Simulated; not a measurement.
# AgF: properties of a relaxed candidate, part 2 of 3

This session takes a relaxed cell of AgF and sets out to see whether it has a gap, which orbitals make up the states near it and how charge is shared, tighten the relaxation, test it by its phonons and repeat the electronic structure at other levels of theory.

DFT PBE, scalar-relativistic, plane waves, PAW. Earlier steps stand in the parts before.

### 4 A stricter relaxation, on the response runs' mesh and smearing

The input, input.yaml:

```yaml
crystal:
  lattice:
    - [2.3684494808, 1.3674249453, 1.5203200349]
    - [-2.3684494808, 1.3674249453, 1.5203200349]
    - [0.0, -2.7348498906, 1.5203200349]
  atoms:
    - { symbol: Ag, position: [0.0, 0.0, 0.0] }
    - { symbol: F, position: [0.5, 0.5, 0.5] }
basis:
  ecutwfc: 420
kpoints:
  mp_grid: { grid: [18, 18, 18] }
hamiltonian:
  xc: pbe
scf:
  occupations: { method: fermi_dirac, width: 0.15 }
output:
  forces: true
  stress: true
  eigenvalues: true
relax:
  adjacent_minimum: "off"
  f_tol: 0.001
  max_steps: 60
  cell: { stress_tol: 0.01 }
```

Command:

```console
$ dft run input.yaml --threads 1 --pin off --max-ram 2048MiB --backend cpu --events-out ev --progress --plain --runs-dir out
```

Log:

```text
Warning: RAYON_NUM_THREADS=1 ignored (pool sized by the plan → 1); use --threads N
Engine: dft, x86_64-unknown-linux-gnu
Pseudopotentials: kind: paw
Pseudopotential: Ag, paw, valence charge 19, recommended cutoff 420 eV (normal), Ag.paw
Pseudopotential: F, paw, valence charge 7, recommended cutoff 420 eV (normal), F.paw
Functional definition: PBE
  parameter kappa = 0.804
  parameter beta = 0.06672455060314922
  exchange = pbe_x(kappa = kappa, mu = beta*pi^2/3)
  correlation = pbe_c(beta = beta)
Crystal: 2 atoms, lattice volume = 29.543 Å³
Basis set: ecut = 420 eV, 587 PW (Γ), exchange–correlation on 48×48×48 points (8 copies of the dense FFT grid, shifted against one another)
Bands: 17, of which v1, the nominal top of the filled ones, is band 13 counted from 1 (12 counted from 0)
Symmetry: 12 space group operations
Space group: R-3m (ITA 166), of the structure as read, at distance tolerance 3.1e-5 Å
k-points: 580 of 5832
Non-local potential: Ag, projectors of the file, l = 0: 3, l = 1: 2, l = 2: 2, l = 3: 1
Non-local potential: F, projectors of the file, l = 0: 2, l = 1: 2, l = 2: 1
PAW form: soft (Blöchl's): semilocal exchange-correlation on the pseudo side does not see the compensation charge
PAW one-centre angular grid: Ag, 590 points (default); XC on 64 Gauss nodes
PAW one-centre angular grid: F, 110 points (default); XC on 64 Gauss nodes
Initial density: superposition of atomic densities (neutral atoms: chi_scale 0, normalization atom), corrected by the library's trained network
Initial wavefunctions: pseudopotential atomic-orbital guess
Functional: x = pbe(κ = 0.804, μ = 0.2195149727645171), c = pbe(β = 0.06672455060314922)
SCF iter   1: F=—  HF=-8397.983788 eV  |F-HF|=—  |Δ(HF+E_count)|=         —  Δρ=3.60e-3  dr2=2.38e-3  ethr=1.77e-3  ⟨swp⟩=4.6  Hψ=41070  notcnv=0
preconditioner: auto → Kerker (q_TF=auto, 2.671 Å⁻¹)  [metal: Δε(μ)=0.099 eV  Ē_g=14.314 eV  σ=0.150 eV  W_gap=0.16  n_scr=12 (ndim 8)  ℏωp=29.0 eV  f_vac=0.000  D(μ)=0.21/eV (n_scr^D=0)]
SCF iter   2: F=—  HF=-8397.983757 eV  |F-HF|=—  |Δ(HF+E_count)|=   3.17e-5  Δρ=1.15e-3  dr2=2.18e-4  ethr=9.15e-6  ⟨swp⟩=2.6  Hψ=20274  notcnv=0
SCF iter   3: F=—  HF=-8397.983789 eV  |F-HF|=—  |Δ(HF+E_count)|=   3.20e-5  Δρ=4.92e-4  dr2=5.54e-5  ethr=8.40e-7  ⟨swp⟩=1.0  Hψ=9944  notcnv=0
SCF iter   4: F=—  HF=-8397.983785 eV  |F-HF|=—  |Δ(HF+E_count)|=   4.03e-6  Δρ=1.54e-4  dr2=5.72e-6  ethr=2.13e-7  ⟨swp⟩=2.0  Hψ=15604  notcnv=0
SCF iter   5: F=—  HF=-8397.983786 eV  |F-HF|=—  |Δ(HF+E_count)|=   1.24e-6  Δρ=6.59e-5  dr2=6.22e-7  ethr=2.20e-8  ⟨swp⟩=2.6  Hψ=15139  notcnv=0
SCF iter   6: F=-8397.983787 eV  HF=-8397.983787 eV  |F-HF|=8.69e-9  |Δ(HF+E_count)|=   7.28e-7  Δρ=8.65e-6  dr2=1.67e-8  ethr=3.85e-10  ⟨swp⟩=5.0  Hψ=41199  notcnv=0
SCF 1 converged in 6 iterations: F = -8397.983787 eV  dr2 = 1.67e-8
relax step   1: F+E_penalty+E_count = -8397.98378656 eV  Δ(F+E_penalty+E_count) = +0.000e0 eV  max|allowed force component| = 2.630e-29 eV/Å  Δτ_max = 0.0000 Å  P = +0.016 GPa  Ω = 29.543 Å³  (6 SCF iters, dr2 threshold 1.00e-7 eV, accepted)
Crystal: 2 atoms, lattice volume = 29.537 Å³
Initial density: handed on by an earlier stage of this run
Initial wavefunctions: those handed on with the density
iter 1 solved again at ethr=4.26e-9 eV; its pass at ethr=3.10e-3 eV (dr2=1.11e-6 eV) is discarded
SCF iter   1: F=—  HF=-8397.983818 eV  |F-HF|=—  |Δ(HF+E_count)|=         —  Δρ=6.22e-5  dr2=6.65e-7  ethr=4.26e-9  ⟨swp⟩=2.0  Hψ=53351  notcnv=0
preconditioner: auto → Kerker (q_TF=auto, 2.671 Å⁻¹)  [metal: Δε(μ)=0.033 eV  Ē_g=14.332 eV  σ=0.150 eV  W_gap=0.05  n_scr=12 (ndim 8)  ℏωp=29.0 eV  f_vac=0.000  D(μ)=0.21/eV (n_scr^D=0)]
SCF iter   2: F=—  HF=-8397.983811 eV  |F-HF|=—  |Δ(HF+E_count)|=   6.85e-6  Δρ=2.57e-5  dr2=5.53e-8  ethr=2.56e-9  ⟨swp⟩=2.0  Hψ=13965  notcnv=0
SCF iter   3: F=-8397.983811 eV  HF=-8397.983811 eV  |F-HF|=4.69e-9  |Δ(HF+E_count)|=   7.44e-9  Δρ=1.17e-5  dr2=1.69e-8  ethr=7.42e-11  ⟨swp⟩=3.9  Hψ=30431  notcnv=0
SCF 2 converged in 3 iterations: F = -8397.983811 eV  dr2 = 1.69e-8
relax step   2: F+E_penalty+E_count = -8397.98381130 eV  Δ(F+E_penalty+E_count) = -2.474e-5 eV  max|allowed force component| = 2.104e-30 eV/Å  Δτ_max = 0.0000 Å  P = +0.015 GPa  Ω = 29.537 Å³  energy of the carried Pulay correction = +1.997e-5 eV  (3 SCF iters, dr2 threshold 1.93e-8 eV, accepted)
Crystal: 2 atoms, lattice volume = 29.511 Å³
iter 1 solved again at ethr=1.54e-7 eV; its pass at ethr=3.10e-3 eV (dr2=4.01e-5 eV) is discarded
SCF iter   1: F=—  HF=-8397.983932 eV  |F-HF|=—  |Δ(HF+E_count)|=         —  Δρ=3.70e-4  dr2=2.23e-5  ethr=1.54e-7  ⟨swp⟩=2.0  Hψ=53367  notcnv=0
preconditioner: auto → Kerker (q_TF=auto, 2.671 Å⁻¹)  [metal: Δε(μ)=0.037 eV  Ē_g=14.334 eV  σ=0.150 eV  W_gap=0.06  n_scr=12 (ndim 8)  ℏωp=29.0 eV  f_vac=0.000  D(μ)=0.21/eV (n_scr^D=0)]
SCF iter   2: F=—  HF=-8397.983926 eV  |F-HF|=—  |Δ(HF+E_count)|=   6.76e-6  Δρ=1.59e-4  dr2=2.27e-6  ethr=8.57e-8  ⟨swp⟩=2.2  Hψ=14085  notcnv=0
SCF iter   3: F=—  HF=-8397.983923 eV  |F-HF|=—  |Δ(HF+E_count)|=   2.13e-6  Δρ=6.61e-5  dr2=6.50e-7  ethr=8.74e-9  ⟨swp⟩=1.4  Hψ=10682  notcnv=0
SCF iter   4: F=—  HF=-8397.983923 eV  |F-HF|=—  |Δ(HF+E_count)|=   2.05e-7  Δρ=1.23e-5  dr2=2.73e-8  ethr=2.50e-9  ⟨swp⟩=2.3  Hψ=13852  notcnv=0
SCF iter   5: F=-8397.983923 eV  HF=-8397.983923 eV  |F-HF|=3.64e-10  |Δ(HF+E_count)|=  8.15e-10  Δρ=3.72e-6  dr2=2.52e-9  ethr=5.74e-11  ⟨swp⟩=4.0  Hψ=31616  notcnv=0
SCF 3 converged in 5 iterations: F = -8397.983923 eV  dr2 = 2.52e-9
relax step   3: F+E_penalty+E_count = -8397.98392329 eV  Δ(F+E_penalty+E_count) = -1.120e-4 eV  max|allowed force component| = 1.893e-29 eV/Å  Δτ_max = 0.0000 Å  P = -0.016 GPa  Ω = 29.511 Å³  energy of the carried Pulay correction = +1.184e-4 eV  (5 SCF iters, dr2 threshold 1.49e-8 eV, accepted)
Crystal: 2 atoms, lattice volume = 29.489 Å³
iter 1 solved again at ethr=1.98e-8 eV; its pass at ethr=3.10e-3 eV (dr2=5.15e-6 eV) is discarded
SCF iter   1: F=—  HF=-8397.983996 eV  |F-HF|=—  |Δ(HF+E_count)|=         —  Δρ=1.15e-4  dr2=4.76e-6  ethr=1.98e-8  ⟨swp⟩=2.5  Hψ=52861  notcnv=0
preconditioner: auto → Kerker (q_TF=auto, 2.672 Å⁻¹)  [metal: Δε(μ)=0.037 eV  Ē_g=14.339 eV  σ=0.150 eV  W_gap=0.06  n_scr=12 (ndim 8)  ℏωp=29.0 eV  f_vac=0.000  D(μ)=0.21/eV (n_scr^D=0)]
SCF iter   2: F=—  HF=-8397.983986 eV  |F-HF|=—  |Δ(HF+E_count)|=   9.97e-6  Δρ=4.72e-5  dr2=4.50e-7  ethr=1.83e-8  ⟨swp⟩=2.3  Hψ=14175  notcnv=0
SCF iter   3: F=—  HF=-8397.983989 eV  |F-HF|=—  |Δ(HF+E_count)|=   3.18e-6  Δρ=2.40e-5  dr2=2.08e-7  ethr=1.73e-9  ⟨swp⟩=1.3  Hψ=10210  notcnv=0
SCF iter   4: F=—  HF=-8397.983989 eV  |F-HF|=—  |Δ(HF+E_count)|=   8.40e-8  Δρ=5.91e-6  dr2=6.94e-9  ethr=8.00e-10  ⟨swp⟩=2.2  Hψ=14410  notcnv=0
SCF iter   5: F=-8397.983989 eV  HF=-8397.983989 eV  |F-HF|=2.04e-10  |Δ(HF+E_count)|=   1.85e-9  Δρ=2.06e-6  dr2=7.62e-10  ethr=5.06e-12  ⟨swp⟩=4.0  Hψ=31928  notcnv=0
SCF 4 converged in 5 iterations: F = -8397.983989 eV  dr2 = 7.62e-10
relax step   4: F+E_penalty+E_count = -8397.98398874 eV  Δ(F+E_penalty+E_count) = -6.544e-5 eV  max|allowed force component| = 6.311e-30 eV/Å  Δτ_max = 0.0000 Å  P = +0.028 GPa  Ω = 29.489 Å³  energy of the carried Pulay correction = +1.847e-4 eV  (5 SCF iters, dr2 threshold 1.32e-9 eV, rejected (line search))
Crystal: 2 atoms, lattice volume = 29.504 Å³
iter 1 solved again at ethr=9.93e-9 eV; its pass at ethr=3.10e-3 eV (dr2=2.58e-6 eV) is discarded
SCF iter   1: F=—  HF=-8397.983951 eV  |F-HF|=—  |Δ(HF+E_count)|=         —  Δρ=8.26e-5  dr2=2.35e-6  ethr=9.93e-9  ⟨swp⟩=2.1  Hψ=53406  notcnv=0
preconditioner: auto → Kerker (q_TF=auto, 2.671 Å⁻¹)  [metal: Δε(μ)=0.036 eV  Ē_g=14.336 eV  σ=0.150 eV  W_gap=0.06  n_scr=12 (ndim 8)  ℏωp=29.0 eV  f_vac=0.000  D(μ)=0.21/eV (n_scr^D=0)]
SCF iter   2: F=—  HF=-8397.983943 eV  |F-HF|=—  |Δ(HF+E_count)|=   7.16e-6  Δρ=3.38e-5  dr2=2.04e-7  ethr=9.03e-9  ⟨swp⟩=2.3  Hψ=14168  notcnv=0
SCF iter   3: F=—  HF=-8397.983943 eV  |F-HF|=—  |Δ(HF+E_count)|=   5.91e-8  Δρ=1.67e-5  dr2=9.20e-8  ethr=7.86e-10  ⟨swp⟩=1.4  Hψ=10336  notcnv=0
SCF iter   4: F=—  HF=-8397.983943 eV  |F-HF|=—  |Δ(HF+E_count)|=   3.90e-8  Δρ=4.12e-6  dr2=3.49e-9  ethr=3.54e-10  ⟨swp⟩=2.2  Hψ=14240  notcnv=0
SCF iter   5: F=—  HF=-8397.983943 eV  |F-HF|=—  |Δ(HF+E_count)|=  4.13e-10  Δρ=1.50e-6  dr2=4.21e-10  ethr=1.34e-11  ⟨swp⟩=2.9  Hψ=16191  notcnv=0
SCF iter   6: F=—  HF=-8397.983943 eV  |F-HF|=—  |Δ(HF+E_count)|=  2.07e-10  Δρ=3.89e-7  dr2=2.38e-11  ethr=1.62e-12  ⟨swp⟩=2.3  Hψ=15697  notcnv=0
SCF iter   7: F=—  HF=-8397.983943 eV  |F-HF|=—  |Δ(HF+E_count)|=  1.82e-11  Δρ=9.93e-8  dr2=1.84e-12  ethr=9.17e-14 (applied; sched 1.00e-12)  ⟨swp⟩=2.1  Hψ=15102  notcnv=0
SCF iter   8: F=-8397.983943 eV  HF=-8397.983943 eV  |F-HF|=0.00e0  |Δ(HF+E_count)|=    0.00e0  Δρ=1.30e-8  dr2=2.95e-14  ethr=1.00e-12  ⟨swp⟩=4.0  Hψ=31930  notcnv=0
SCF 5 converged in 8 iterations: F = -8397.983943 eV  dr2 = 2.95e-14
relax step   5: F+E_penalty+E_count = -8397.98394337 eV  Δ(F+E_penalty+E_count) = -2.008e-5 eV  max|allowed force component| = 2.367e-30 eV/Å  Δτ_max = 0.0000 Å  P = -0.000 GPa  Ω = 29.504 Å³  energy of the carried Pulay correction = +1.382e-4 eV  (8 SCF iters, accepted)
Initial wavefunctions: pseudopotential atomic-orbital guess (no wavefunctions were taken with the density)
iter 1 solved again at ethr=4.38e-9 eV; its pass at ethr=3.10e-3 eV (dr2=1.14e-6 eV) is discarded
SCF iter   1: F=—  HF=-8397.983813 eV  |F-HF|=—  |Δ(HF+E_count)|=         —  Δρ=2.15e-5  dr2=1.84e-8  ethr=4.38e-9  ⟨swp⟩=3.6  Hψ=69837  notcnv=0
SCF iter   2: F=—  HF=-8397.983807 eV  |F-HF|=—  |Δ(HF+E_count)|=   6.58e-6  Δρ=1.06e-5  dr2=5.48e-9  ethr=7.07e-11  ⟨swp⟩=2.1  Hψ=14290  notcnv=0
SCF iter   3: F=—  HF=-8397.983807 eV  |F-HF|=—  |Δ(HF+E_count)|=   9.45e-9  Δρ=3.43e-6  dr2=4.79e-10  ethr=2.11e-11  ⟨swp⟩=2.2  Hψ=13601  notcnv=0
SCF iter   4: F=—  HF=-8397.983807 eV  |F-HF|=—  |Δ(HF+E_count)|=  9.37e-10  Δρ=2.44e-7  dr2=1.10e-11  ethr=1.84e-12  ⟨swp⟩=2.1  Hψ=14882  notcnv=0
SCF iter   5: F=—  HF=-8397.983807 eV  |F-HF|=—  |Δ(HF+E_count)|=  1.82e-12  Δρ=7.61e-8  dr2=1.12e-12  ethr=4.23e-14 (applied; sched 1.00e-12)  ⟨swp⟩=3.0  Hψ=18677  notcnv=0
SCF iter   6: F=-8397.983807 eV  HF=-8397.983807 eV  |F-HF|=1.82e-12  |Δ(HF+E_count)|=  1.82e-12  Δρ=2.48e-8  dr2=1.52e-13  ethr=1.00e-12  ⟨swp⟩=4.0  Hψ=31879  notcnv=0
SCF 6 converged in 6 iterations: F = -8397.983807 eV  dr2 = 1.52e-13
relax step   6: F+E_penalty+E_count = -8397.98380690 eV  Δ(F+E_penalty+E_count) = +1.365e-4 eV  max|allowed force component| = 2.367e-30 eV/Å  Δτ_max = 0.0000 Å  P = -0.008 GPa  Ω = 29.504 Å³  stress off target by 1.51e-2 GPa  SCF on the basis re-selected at this cell (its energy is not comparable with the rows above)  (6 SCF iters)
basis re-selected at this cell: Δ(F+E_penalty+E_count) = +1.365e-4 eV, ΔP = -0.008 GPa vs the last step (what re-selecting the basis moved, of the pressure what is left beyond the Pulay correction that the steps carried, after the strain that the cell walked since its last selection, with what the two solves' SCF thresholds leave and, on support functions, any second-order correction that the steps lacked; it is no measure of the basis error at this ecutwfc). This SCF's stress stands 1.51e-2 GPa from its target on what of the cell is left free (relax.cell.stress_tol is 1.00e-2 GPa) and its largest allowed force component is 2.37e-30 eV/Å (relax.f_tol is 1.00e-3 eV/Å): not within both, so this SCF does not close the relaxation
Crystal: 2 atoms, lattice volume = 29.488 Å³
iter 1 solved again at ethr=2.40e-8 eV; its pass at ethr=3.10e-3 eV (dr2=6.24e-6 eV) is discarded
SCF iter   1: F=—  HF=-8397.983867 eV  |F-HF|=—  |Δ(HF+E_count)|=         —  Δρ=1.40e-4  dr2=4.37e-6  ethr=2.40e-8  ⟨swp⟩=2.0  Hψ=53368  notcnv=0
preconditioner: auto → Kerker (q_TF=auto, 2.672 Å⁻¹)  [metal: Δε(μ)=0.038 eV  Ē_g=14.338 eV  σ=0.150 eV  W_gap=0.06  n_scr=12 (ndim 8)  ℏωp=29.0 eV  f_vac=0.000  D(μ)=0.21/eV (n_scr^D=0)]
SCF iter   2: F=—  HF=-8397.983858 eV  |F-HF|=—  |Δ(HF+E_count)|=   8.29e-6  Δρ=5.63e-5  dr2=3.40e-7  ethr=1.68e-8  ⟨swp⟩=2.2  Hψ=14208  notcnv=0
SCF iter   3: F=—  HF=-8397.983862 eV  |F-HF|=—  |Δ(HF+E_count)|=   3.99e-6  Δρ=2.57e-5  dr2=1.23e-7  ethr=1.31e-9  ⟨swp⟩=1.4  Hψ=10627  notcnv=0
SCF iter   4: F=—  HF=-8397.983862 eV  |F-HF|=—  |Δ(HF+E_count)|=   4.86e-8  Δρ=5.31e-6  dr2=5.83e-9  ethr=4.74e-10  ⟨swp⟩=2.1  Hψ=14401  notcnv=0
SCF iter   5: F=—  HF=-8397.983862 eV  |F-HF|=—  |Δ(HF+E_count)|=  4.13e-10  Δρ=1.82e-6  dr2=6.68e-10  ethr=2.24e-11  ⟨swp⟩=2.5  Hψ=15425  notcnv=0
SCF iter   6: F=-8397.983862 eV  HF=-8397.983862 eV  |F-HF|=1.82e-11  |Δ(HF+E_count)|=  1.22e-10  Δρ=5.03e-7  dr2=4.28e-11  ethr=2.20e-12  ⟨swp⟩=3.4  Hψ=27811  notcnv=0
SCF 7 converged in 6 iterations: F = -8397.983862 eV  dr2 = 4.28e-11
relax step   7: F+E_penalty+E_count = -8397.98386219 eV  Δ(F+E_penalty+E_count) = -5.529e-5 eV  max|allowed force component| = 3.155e-30 eV/Å  Δτ_max = 0.0000 Å  P = -0.002 GPa  Ω = 29.488 Å³  energy of the carried Pulay correction = +5.368e-5 eV  (6 SCF iters, dr2 threshold 5.73e-10 eV, accepted)
iter 1 solved again at ethr=4.33e-9 eV; its pass at ethr=3.10e-3 eV (dr2=1.13e-6 eV) is discarded
SCF iter   1: F=—  HF=-8397.983810 eV  |F-HF|=—  |Δ(HF+E_count)|=         —  Δρ=7.87e-6  dr2=2.63e-9  ethr=4.33e-9  ⟨swp⟩=3.6  Hψ=69837  notcnv=0
SCF iter   2: F=—  HF=-8397.983804 eV  |F-HF|=—  |Δ(HF+E_count)|=   6.54e-6  Δρ=3.80e-6  dr2=7.81e-10  ethr=1.01e-11  ⟨swp⟩=2.0  Hψ=15804  notcnv=0
SCF iter   3: F=—  HF=-8397.983804 eV  |F-HF|=—  |Δ(HF+E_count)|=  9.99e-10  Δρ=1.42e-6  dr2=8.72e-11  ethr=3.00e-12  ⟨swp⟩=1.8  Hψ=13233  notcnv=0
SCF iter   4: F=—  HF=-8397.983804 eV  |F-HF|=—  |Δ(HF+E_count)|=  1.60e-10  Δρ=8.20e-8  dr2=1.10e-12  ethr=3.36e-13 (applied; sched 1.00e-12)  ⟨swp⟩=2.1  Hψ=14230  notcnv=0
SCF iter   5: F=-8397.983804 eV  HF=-8397.983804 eV  |F-HF|=0.00e0  |Δ(HF+E_count)|=  1.82e-12  Δρ=4.03e-8  dr2=2.21e-13  ethr=1.00e-12  ⟨swp⟩=4.0  Hψ=34883  notcnv=0
SCF 8 converged in 5 iterations: F = -8397.983804 eV  dr2 = 2.21e-13
relax step   8: F+E_penalty+E_count = -8397.98380388 eV  Δ(F+E_penalty+E_count) = +5.831e-5 eV  max|allowed force component| = 1.841e-30 eV/Å  Δτ_max = 0.0000 Å  P = -0.004 GPa  Ω = 29.488 Å³  stress off target by 5.49e-3 GPa  SCF on the basis re-selected at this cell (its energy is not comparable with the rows above)  (5 SCF iters)
basis re-selected at this cell: Δ(F+E_penalty+E_count) = +5.831e-5 eV, ΔP = -0.002 GPa vs the last step (what re-selecting the basis moved, of the pressure what is left beyond the Pulay correction that the steps carried, after the strain that the cell walked since its last selection, with what the two solves' SCF thresholds leave and, on support functions, any second-order correction that the steps lacked; it is no measure of the basis error at this ecutwfc). This SCF's stress stands 5.49e-3 GPa from its target on what of the cell is left free (relax.cell.stress_tol is 1.00e-2 GPa) and its largest allowed force component is 1.84e-30 eV/Å (relax.f_tol is 1.00e-3 eV/Å): within both
SCF converged after 5 iterations
Free energy (F): -8397.983804 eV
Harris-Foulkes:  -8397.983804 eV  (|F-HF|=0.00e0)
Internal energy: -8397.965119 eV  (E = F + TS)
E sigma→0 (E₀):  -8397.974462 eV
Entropy (-TS):   -0.018684 eV (-9.342 meV/atom)
Fermi energy:    9.552119 eV
--- Per-component energies (eV) ---
  E_band       = -338.449682
  E_kinetic    = 732.884444
  E_local      = -3048.549013  (includes V_loc(G=0)·N_el)
  E_nonlocal   = 157.565552
  E_hartree    = 1317.743285
  E_xc         = -262.239909
  E_vxc        = -333.805343  (∫ρ·V_xc dr)
  E_paw        = -4105.410822  (= ΣΔE_a)
  E_vpaw       = -482.034316  (= ΣTr[D̂ρ^β])
  E_aug_tail   = 0.002398  (compensation charges beyond the density's cutoff)
  E_ewald      = -3189.961054
  E_smearing   = -0.018684  (= −TS)
  E_closure    = 0.000000  (closes the sum)
  Σ components = -8397.983804   (vs F -8397.983804, Δ=0.00e0)
--- Forces (eV/Å), atoms counted from 1 ---
  atom   1  Ag    -0.00000000     0.00000000    -0.00000000
  atom   2  F      0.00000000     0.00000000    -0.00000000
  max |Σ_I F_I| component: 4.73e-30 eV/Å
--- Stress (GPa, compression-positive) ---
       -0.005494       0.000000       0.000000
        0.000000      -0.005494       0.000000
        0.000000       0.000000       0.000414
  P = ⅓ Tr σ = -0.0035 GPa (-0.035 kbar)
--- Band table (eV; the first three rows and the last of 580) ---
  k-point 0: bands = ["-80.1894", "-43.7094", "-43.7094", "-43.6977", "-12.6371", "5.8306", "6.4221", "6.4221", "6.6120", "6.6120", "7.4005", "7.8775", "7.8775", "8.9362", "24.2398", "24.2398", "25.3341"]
  k-point 1: bands = ["-80.1894", "-43.7101", "-43.7093", "-43.6979", "-12.6317", "5.7400", "6.3007", "6.3691", "6.6637", "6.6681", "7.4931", "7.8739", "7.8897", "9.0662", "23.5484", "24.1814", "25.4204"]
  k-point 2: bands = ["-80.1892", "-43.7125", "-43.7091", "-43.6983", "-12.6161", "5.4954", "6.0585", "6.2761", "6.7698", "6.7956", "7.6687", "7.8640", "7.9424", "9.4129", "22.3941", "24.0371", "25.6439"]
  k-point 579: bands = ["-80.1842", "-43.7422", "-43.7422", "-43.7154", "-12.2636", "3.8514", "4.5681", "4.5681", "8.1923", "8.1923", "8.5655", "8.5655", "9.5114", "16.0468", "16.0468", "19.9086", "20.1556"]
--- Relaxed structure (6 steps of the walk, 5 accepted, 2 SCFs on fresh bases) ---
  F+E_penalty+E_count = -8397.98380388 eV   max|allowed force component| = 1.841e-30 eV/Å   (the final SCF, on the basis selected at the relaxed cell)
  cell:  # Å, volume = 29.4881 Å³
    - [2.363821635238588, 1.36475305742126, 1.5234445892767672]
    - [-2.363821635238588, 1.36475305742126, 1.5234445892767672]
    - [1.1392091163571273e-20, -2.72950611484252, 1.5234445892767672]
  atoms:
    - { symbol: Ag, position: [3.767270374332625e-38, 3.1055185346572964e-38, 3.436394454494961e-38] }
    - { symbol: F, position: [0.5, 0.5, 0.5] }
```

Wall time 77 s (1 thread of Intel Xeon Platinum 8488C (Sapphire Rapids), shared host); peak memory 0.6 GiB.

Relaxation path:

```csv
step,energy from step 1 (eV/cell),largest force component (eV/Å),pressure (GPa),volume (Å³)
1,0.0000,0.0000,0.02,29.54
2,0.0000,0.0000,0.01,29.54
3,-0.0001,0.0000,-0.02,29.51
4,-0.0002,0.0000,0.03,29.49
5,-0.0002,0.0000,0.00,29.50
6,0.0000,0.0000,-0.01,29.50
7,-0.0001,0.0000,0.00,29.49
8,0.0000,0.0000,0.00,29.49
```

Step 1 is the start. Steps 6, 8 each repeat the geometry before them on a plane-wave basis chosen anew, so the energy can jump there without any move. Step 4 was tried and not accepted.

Lengths and angles in the start's conventional setting:

|  | before | after | change |
| --- | --- | --- | --- |
| a (Å) | 4.737 | 4.728 | -0.2 % |
| b (Å) | 4.737 | 4.728 | -0.2 % |
| c (Å) | 4.561 | 4.570 | +0.2 % |
| volume (Å³/atom) | 14.77 | 14.74 | -0.2 % |
| shortest distance (Å) | 2.280 | 2.285 | +0.2 % |
| space group (0.01 Å) | R-3m | R-3m | same |

Forces and stress were held to the start's 12 operations: a distortion of lower symmetry was not tested.

(Continued in part 3 of 3.)
